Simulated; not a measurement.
# C2H9GeInSZn: the cost of one run

Program: an electronic-structure code, Gaussian basis. Level of theory: the settings change from run to run. These are calculated values, not measurements.

1 further run of the same task is left out (for a known fault of the program).

## Step 1: The geometry

The geometry comes from an earlier relaxation with PBE0-D4 in a triple-zeta def2 set; it is a stationary point, not always the lowest conformer. In takes a core potential in def2 sets; no spin-orbit term is included.

15 atoms, charge 0, spin multiplicity 1.

Atoms are counted from 1 here; the program's logs count them from 0.

Bond lengths: C1–S2 1.820 Å, C1–H7 1.090 Å, C1–H8 1.090 Å, C1–H9 1.090 Å, S2–In3 2.400 Å, In3–Zn4 2.585 Å, In3–H10 1.727 Å, Zn4–C5 1.961 Å, C5–Ge6 1.949 Å, C5–H11 1.094 Å, C5–H12 1.094 Å, Ge6–H13 1.543 Å, Ge6–H14 1.543 Å, Ge6–H15 1.543 Å. Angles: S2–C1–H7 111.7°, S2–C1–H8 111.6°, S2–C1–H9 107.3°, H7–C1–H8 109.6°, H7–C1–H9 108.2°, H8–C1–H9 108.2°, C1–S2–In3 103.3°, S2–In3–Zn4 112.7°, S2–In3–H10 110.4°, Zn4–In3–H10 136.9°, In3–Zn4–C5 173.4°, Zn4–C5–Ge6 111.4°, Zn4–C5–H11 109.9°, Zn4–C5–H12 109.9°, Ge6–C5–H11 108.9°, Ge6–C5–H12 108.9°, H11–C5–H12 107.7°, C5–Ge6–H13 112.9° and more.

## Step 2: B3LYP5/def2-mTZVP

This run has charge +1, multiplicity 2.

in.yaml

```yaml
crystal:
  periodic: [false, false, false]
  atoms:
    - {symbol: C, position_ang: [0.727616, -2.414192, 0.625579]}
    - {symbol: S, position_ang: [2.323132, -2.652262, -0.215993]}
    - {symbol: In, position_ang: [2.671223, -0.562512, -1.344325]}
    - {symbol: Zn, position_ang: [0.749642, 1.119680, -0.944256]}
    - {symbol: C, position_ang: [-0.803171, 2.236492, -0.512565]}
    - {symbol: Ge, position_ang: [-2.050011, 1.300723, 0.657442]}
    - {symbol: H, position_ang: [0.768096, -1.592365, 1.340509]}
    - {symbol: H, position_ang: [-0.080160, -2.241173, -0.085531]}
    - {symbol: H, position_ang: [0.509647, -3.331576, 1.173011]}
    - {symbol: H, position_ang: [4.160996, -0.591547, -2.216685]}
    - {symbol: H, position_ang: [-0.474384, 3.155284, -0.018154]}
    - {symbol: H, position_ang: [-1.324283, 2.520914, -1.431377]}
    - {symbol: H, position_ang: [-3.284063, 2.151672, 1.021487]}
    - {symbol: H, position_ang: [-2.547103, 0.005818, -0.019336]}
    - {symbol: H, position_ang: [-1.347168, 0.895043, 1.970185]}
basis:
  gaussian: {orbitals: def2-mTZVP}
total_charge: 1
magnetization: {spin_polarized: true, initial_magnetization: 1}
hamiltonian: {xc: {name: B3LYP5}}
output: {forces: true}
```

On the command line:

```
> dft run in.yaml --threads 2 --pin off --events-out ev --progress --plain --max-ram 32768MiB --backend cpu
```

What time and memory should one allow on 2 threads of AMD EPYC 7R13, shared host?

About 93 s, with a peak of 1.4 GiB.
